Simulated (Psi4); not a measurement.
# HSE06/6-31G(d) (spherical functions) run of AlGeNH4O (SMILES [NH2][GeH]1[O][AlH]1)

Aim: the vertical ionisation energy of AlGeNH4O at HSE06/6-31G* (spherical functions), from 2 runs. 

Program for the calculation: Psi4 1.11.

1 further run of the same task is left out (set aside as unsound or not needed). Runs told in other sessions of the task aren't counted.

## 1. The system as given

AlGeNH4O has 8 atoms, charge 0, and is taken as a singlet. As SMILES, `[NH2][GeH]1[O][AlH]1`. The coordinates come from a PBE0-D4/def2-TZVP relaxation. This is one conformer, not always the lowest.

Bond lengths: N1–Ge2 1.822 Å, Ge2–O3 1.896 Å, Ge2–Al4 2.331 Å, O3–Al4 1.699 Å, N1–H5 1.009 Å, N1–H6 1.008 Å, Ge2–H7 1.543 Å, Al4–H8 1.577 Å. Some angles: N1–Ge2–O3 114.7°, N1–Ge2–Al4 126.9°, O3–Ge2–Al4 46.0°, Ge2–O3–Al4 80.7°, Ge2–Al4–O3 53.4°, N1–Ge2–H7 103.9°, O3–Ge2–H7 108.8°, Al4–Ge2–H7 128.4°, Ge2–N1–H5 116.8°, Ge2–N1–H6 117.5°.

## 2. Energy and forces at HSE06/6-31G(d) (spherical functions)

algeh4no.py

```python
import psi4

psi4.set_memory(2200000000)
psi4.set_num_threads(1)
psi4.set_output_file('algeh4no.out', False)

geom = psi4.geometry("""
0 1
N     -1.000700     1.330400     0.514400
Ge     0.239100     0.000100     0.626900
O      1.177500    -0.346000    -0.983500
Al     0.431500    -1.856900    -0.769100
H     -0.662600     2.276400     0.611900
H     -1.682100     1.271200    -0.226100
H      1.237900     0.511900     1.685400
H      0.351700    -3.244100    -1.515600
units angstrom
symmetry c1
no_reorient
no_com
""")

options = {'basis': '6-31G*', 'reference': 'rks', 'puream': True, 'e_convergence': 1e-09, 'd_convergence': 1e-08, 'scf_type': 'pk', 'dft_radial_points': 99, 'dft_spherical_points': 590}
psi4.set_options(options)

result = psi4.gradient("hse06")
print('gradient / Eh bohr^-1')
print(result.np.round(6))
for k, v in sorted(psi4.core.scalar_variables().items()):
    print(f'{k:45s} {v:18.10f}')
```

Command:

```console
python algeh4no.py
```

algeh4no.out:

```text
Psi4 1.11 release

gradient() will perform analytic gradient computation.

   => Loading Basis Set <=

    Name: 6-31G*
    Role: ORBITAL
    Keyword: BASIS

         ---------------------------------------------------------
                                   SCF
                              RKS Reference
                        1 Threads,   2098 MiB Core
         ---------------------------------------------------------

  ==> Geometry <==

    Molecular point group: c1
    Full point group: C1

    Geometry (in Angstrom), charge = 0, multiplicity = 1:

       Center              X                  Y                   Z               Mass
    ------------   -----------------  -----------------  -----------------  -----------------
         N           -1.000700000000     1.330400000000     0.514400000000    14.003074004430
         GE           0.239100000000     0.000100000000     0.626900000000    73.921177761000
         O            1.177500000000    -0.346000000000    -0.983500000000    15.994914619570
         AL           0.431500000000    -1.856900000000    -0.769100000000    26.981538530000
         H           -0.662600000000     2.276400000000     0.611900000000     1.007825032230
         H           -1.682100000000     1.271200000000    -0.226100000000     1.007825032230
         H            1.237900000000     0.511900000000     1.685400000000     1.007825032230
         H            0.351700000000    -3.244100000000    -1.515600000000     1.007825032230

  Running in c1 symmetry.

  Rotational constants: A =      0.26533  B =      0.07694  C =      0.07245 [cm^-1]
  Rotational constants: A =   7954.41917  B =   2306.45872  C =   2172.01454 [MHz]
  Nuclear repulsion =  340.293350251446270

  Charge       = 0
  Multiplicity = 1
  Electrons    = 64
  Nalpha       = 32
  Nbeta        = 32

  ==> Algorithm <==

  SCF Algorithm Type is PK.
  DIIS enabled.
  MOM disabled.
  Fractional occupation disabled.
  Guess Type is SAD.
  Energy threshold   = 1.00e-09
  Density threshold  = 1.00e-08
  Integral threshold = 1.00e-12

  ==> Primary Basis <==

  Basis Set: 6-31G*
    Blend: 6-31G*
    Number of shells: 40
    Number of basis functions: 86
    Number of Cartesian functions: 92
    Spherical Harmonics?: true
    Max angular momentum: 2

  ==> DFT Potential <==

   => LibXC <=

    Version 7.1.2

   => Composite Functional: HSE06 <=

    HSE06 Hyb-GGA Exchange-Correlation Functional

    Deriv               =              1
    GGA                 =           TRUE
    Meta                =          FALSE

    Exchange Hybrid     =           TRUE
    MP2 Hybrid          =          FALSE

   => Exchange Functionals <=

    1.0000   short-range part of the PBE (default w=0 gives PBEh) [omega = 0.1100]
    -0.2500   short-range part of the PBE (default w=0 gives PBEh) [omega = 0.1100]

   => Exact (HF) Exchange <=

    -0.2500            HF,LR [omega = 0.1100]
    0.2500               HF

   => Correlation Functionals <=

    1.0000   Perdew, Burke & Ernzerhof

   => LibXC Density Thresholds  <==

    XC_HYB_GGA_XC_HSE06:  1.00E-15

   => Molecular Quadrature <=

    Radial Scheme          =       TREUTLER
    Pruning Scheme         =           NONE
    Nuclear Scheme         =       TREUTLER

    Blocking Scheme        =         OCTREE
    BS radius alpha        =              1
    Pruning alpha          =              1
    Radial Points          =             99
    Spherical Points       =            590
    Total Points           =         444351
    Total Blocks           =           3184
    Max Points             =            256
    Max Functions          =             84
    Weights Tolerance      =       1.00E-15

  ==> Integral Setup <==

  Using in-core PK algorithm.
   Calculation information:
      Number of atoms:                   8
      Number of AO shells:              40
      Number of primitives:            116
      Number of atomic orbitals:        92
      Number of basis functions:        86

      Integral cutoff                 1.00e-12
      Number of threads:                 1

  Performing in-core PK
  Using 20998233 doubles for integral storage.
  We computed 298142 shell quartets total.
  Whereas there are 336610 unique shell quartets.

  Computing range-separated integrals for PK
  We computed 298142 wK shell quartets total.
  Whereas there are 336610 wK unique shell quartets.

  ==> DiskJK: Disk-Based J/K Matrices <==

    J tasked:                  Yes
    K tasked:                  Yes
    wK tasked:                 Yes
    Omega:               1.100E-01
    Memory [MiB]:              761
    Schwarz Cutoff:          1E-12

  Cached 100.0% of DFT collocation blocks in 0.793 [GiB].

  Minimum eigenvalue in the overlap matrix is 6.7412712905E-03.
  Reciprocal condition number of the overlap matrix is 1.4817561487E-03.
    Using symmetric orthogonalization.

  ==> Pre-Iterations <==

  SCF Guess: Superposition of Atomic Densities via on-the-fly atomic UHF (no occupation information).

   -------------------------
    Irrep   Nso     Nmo
   -------------------------
     A         86      86
   -------------------------
    Total      86      86
   -------------------------

  ==> Iterations <==

                        Total Energy        Delta E     RMS |[F,P]|

   @RKS iter SAD: -2447.38369357559031   -2.44738e+03   0.00000e+00
   @RKS iter   1: -2449.35418997547686   -1.97050e+00   3.24436e-02 DIIS/ADIIS
   @RKS iter   2: -2442.42367423461292    6.93052e+00   6.98011e-02 DIIS/ADIIS
   @RKS iter   3: -2450.77007869417230   -8.34640e+00   1.35532e-02 DIIS/ADIIS
   @RKS iter   4: -2450.38544449282017    3.84634e-01   1.36638e-02 DIIS/ADIIS
   @RKS iter   5: -2451.02514536172703   -6.39701e-01   8.81929e-04 DIIS/ADIIS
   @RKS iter   6: -2451.02624355442276   -1.09819e-03   5.44702e-04 DIIS/ADIIS
   @RKS iter   7: -2451.02787490271021   -1.63135e-03   7.50977e-05 DIIS
   @RKS iter   8: -2451.02789147856220   -1.65759e-05   3.31824e-05 DIIS
   @RKS iter   9: -2451.02789540666890   -3.92811e-06   5.11092e-06 DIIS
   @RKS iter  10: -2451.02789551964497   -1.12976e-07   1.07141e-06 DIIS
   @RKS iter  11: -2451.02789552509284   -5.44787e-09   2.55289e-07 DIIS
   @RKS iter  12: -2451.02789552539843   -3.05590e-10   5.20838e-08 DIIS
   @RKS iter  13: -2451.02789552540571   -7.27596e-12   1.19170e-08 DIIS
   @RKS iter  14: -2451.02789552540207    3.63798e-12   2.46732e-09 DIIS
  Energy and wave function converged.

  ==> Post-Iterations <==

   Electrons on quadrature grid:
      Ntotal   =   64.0000009753 ; deviation = 9.753e-07

    Orbital Energies [Eh]
    ---------------------

    Doubly Occupied:

       1A   -399.083810     2A    -56.158186     3A    -49.926702
       4A    -44.403789     5A    -44.402630     6A    -44.402266
       7A    -19.169290     8A    -14.358357     9A     -6.292354
      10A     -4.445319    11A     -4.442568    12A     -4.441693
      13A     -4.180683    14A     -2.713364    15A     -2.709106
      16A     -2.706973    17A     -1.222529    18A     -1.220690
      19A     -1.218053    20A     -1.216365    21A     -1.215186
      22A     -0.921644    23A     -0.843258    24A     -0.521627
      25A     -0.482104    26A     -0.406265    27A     -0.380377
      28A     -0.350396    29A     -0.330762    30A     -0.290002
      31A     -0.254152    32A     -0.212518

    Virtual:

      33A     -0.057753    34A     -0.046895    35A     -0.005560
      36A      0.040599    37A      0.061750    38A      0.088418
      39A      0.112328    40A      0.123417    41A      0.150005
      42A      0.165105    43A      0.180816    44A      0.198122
      45A      0.240339    46A      0.252345    47A      0.265538
      48A      0.278864    49A      0.354111    50A      0.429064
      51A      0.479869    52A      0.500039    53A      0.505075
      54A      0.574772    55A      0.601316    56A      0.667850
      57A      0.683130    58A      0.788760    59A      0.811655
      60A      0.835058    61A      0.890622    62A      0.933590
      63A      0.955087    64A      0.985732    65A      1.070589
      66A      1.097670    67A      1.136003    68A      1.182921
      69A      1.213125    70A      1.304071    71A      1.635306
      72A      1.747153    73A      1.765114    74A      1.952368
      75A      1.973824    76A      1.982833    77A      2.102542
      78A      2.204630    79A      2.311661    80A      2.436922
      81A      2.490287    82A      3.371799    83A      3.422052
      84A      3.489607    85A      3.539667    86A      3.571306

    Final Occupation by Irrep:
              A
    DOCC [    32 ]
    NA   [    32 ]
    NB   [    32 ]

  @RKS Final Energy: -2451.02789552540207

   => Energetics <=

    Nuclear Repulsion Energy =            340.2933502514462702
    One-Electron Energy =               -4091.0000857908403304
    Two-Electron Energy =                1386.9639264183156229
    DFT Exchange-Correlation Energy =     -87.2850864043234935
    Empirical Dispersion Energy =           0.0000000000000000
    VV10 Nonlocal Energy =                  0.0000000000000000
    Total Energy =                      -2451.0278955254020730

Computation Completed

Properties will be evaluated at   0.000000,   0.000000,   0.000000 [a0]

Properties computed using the SCF density matrix

 Multipole Moments:

 ------------------------------------------------------------------------------------
     Multipole            Electronic (a.u.)      Nuclear  (a.u.)        Total (a.u.)
 ------------------------------------------------------------------------------------

 L = 1.  Multiply by 2.5417464519 to convert [e a0] to [Debye]
 Dipole X            :        -28.6377065           28.1960366           -0.4416699
 Dipole Y            :         31.4328774          -31.7026124           -0.2697350
 Dipole Z            :        -12.0611192           12.0014617           -0.0596576
 Magnitude           :                                                    0.5209495

 ------------------------------------------------------------------------------------

	total time  =         51 seconds =       0.85 minutes

         ------------------------------------------------------------
                                   SCF GRAD
         ------------------------------------------------------------

  ==> Geometry <==

    Molecular point group: c1
    Full point group: C1

    Geometry (in Angstrom), charge = 0, multiplicity = 1:

       Center              X                  Y                   Z               Mass
    ------------   -----------------  -----------------  -----------------  -----------------
         N           -1.000700000000     1.330400000000     0.514400000000    14.003074004430
         GE           0.239100000000     0.000100000000     0.626900000000    73.921177761000
         O            1.177500000000    -0.346000000000    -0.983500000000    15.994914619570
         AL           0.431500000000    -1.856900000000    -0.769100000000    26.981538530000
         H           -0.662600000000     2.276400000000     0.611900000000     1.007825032230
         H           -1.682100000000     1.271200000000    -0.226100000000     1.007825032230
         H            1.237900000000     0.511900000000     1.685400000000     1.007825032230
         H            0.351700000000    -3.244100000000    -1.515600000000     1.007825032230

  Nuclear repulsion =  340.293350251446270

  ==> Basis Set <==

  Basis Set: 6-31G*
    Blend: 6-31G*
    Number of shells: 40
    Number of basis functions: 86
    Number of Cartesian functions: 92
    Spherical Harmonics?: true
    Max angular momentum: 2

  ==> DirectJKGrad: Integral-Direct SCF Gradients <==

    Gradient:                    1
    J tasked:                  Yes
    K tasked:                  Yes
    wK tasked:                 Yes
    Omega:               1.100E-01
    Integrals threads:           1
    Schwarz Cutoff:          1E-12

  ==> DFT Potential <==

   => LibXC <=

    Version 7.1.2

   => Composite Functional: HSE06 <=

    HSE06 Hyb-GGA Exchange-Correlation Functional

    Deriv               =              1
    GGA                 =           TRUE
    Meta                =          FALSE

    Exchange Hybrid     =           TRUE
    MP2 Hybrid          =          FALSE

   => Exchange Functionals <=

    1.0000   short-range part of the PBE (default w=0 gives PBEh) [omega = 0.1100]
    -0.2500   short-range part of the PBE (default w=0 gives PBEh) [omega = 0.1100]

   => Exact (HF) Exchange <=

    -0.2500            HF,LR [omega = 0.1100]
    0.2500               HF

   => Correlation Functionals <=

    1.0000   Perdew, Burke & Ernzerhof

   => LibXC Density Thresholds  <==

    XC_HYB_GGA_XC_HSE06:  1.00E-15

   => Molecular Quadrature <=

    Radial Scheme          =       TREUTLER
    Pruning Scheme         =           NONE
    Nuclear Scheme         =       TREUTLER

    Blocking Scheme        =         OCTREE
    BS radius alpha        =              1
    Pruning alpha          =              1
    Radial Points          =             99
    Spherical Points       =            590
    Total Points           =         444351
    Total Blocks           =           3184
    Max Points             =            256
    Max Functions          =             84
    Weights Tolerance      =       1.00E-15

  -Total Gradient:
     Atom            X                  Y                   Z
    ------   -----------------  -----------------  -----------------
       1        0.002278080947    -0.000145035634    -0.003344907731
       2        0.002739171649     0.000641995952    -0.003253986839
       3       -0.007909872024    -0.007802871648     0.006140835283
       4        0.004718318230     0.008144207916    -0.001806077470
       5       -0.002098236921    -0.002637630746     0.000028795700
       6        0.001741307945     0.001071718493     0.002601388806
       7       -0.001418899807    -0.001025529477    -0.001624247322
       8       -0.000079212499     0.001773320916     0.001209480953

	total time  =         20 seconds =       0.33 minutes
```

Standard output:

```text
gradient / Eh bohr^-1
[[ 2.278e-03 -1.450e-04 -3.345e-03]
 [ 2.739e-03  6.420e-04 -3.254e-03]
 [-7.910e-03 -7.803e-03  6.141e-03]
 [ 4.718e-03  8.144e-03 -1.806e-03]
 [-2.098e-03 -2.638e-03  2.900e-05]
 [ 1.741e-03  1.072e-03  2.601e-03]
 [-1.419e-03 -1.026e-03 -1.624e-03]
 [-7.900e-05  1.773e-03  1.209e-03]]
CURRENT ENERGY                                  -2451.0278955254
CURRENT REFERENCE ENERGY                        -2451.0278955254
DD SOLVATION ENERGY                                 0.0000000000
DFT FUNCTIONAL TOTAL ENERGY                     -2451.0278955254
DFT TOTAL ENERGY                                -2451.0278955254
DFT VV10 ENERGY                                     0.0000000000
DFT XC ENERGY                                     -87.2850864043
GRID ELECTRONS ALPHA                               32.0000004876
GRID ELECTRONS BETA                                32.0000004876
GRID ELECTRONS TOTAL                               64.0000009753
NUCLEAR REPULSION ENERGY                          340.2933502514
ONE-ELECTRON ENERGY                             -4091.0000857908
PCM POLARIZATION ENERGY                             0.0000000000
PE ENERGY                                           0.0000000000
SCF ITERATION ENERGY                            -2451.0278955254
SCF ITERATIONS                                     14.0000000000
SCF TOTAL ENERGY                                -2451.0278955254
TWO-ELECTRON ENERGY                              1386.9639264183
XC GRID RADIAL POINTS                              99.0000000000
XC GRID SPHERICAL POINTS                          590.0000000000
XC GRID TOTAL POINTS                           444351.0000000000
```

It took 72 s on 1 thread of Intel Xeon Platinum 8375C at 2.90GHz (Ice Lake), shared host; peak memory 1.2 GiB.

(Continued in part 2 of 2.)
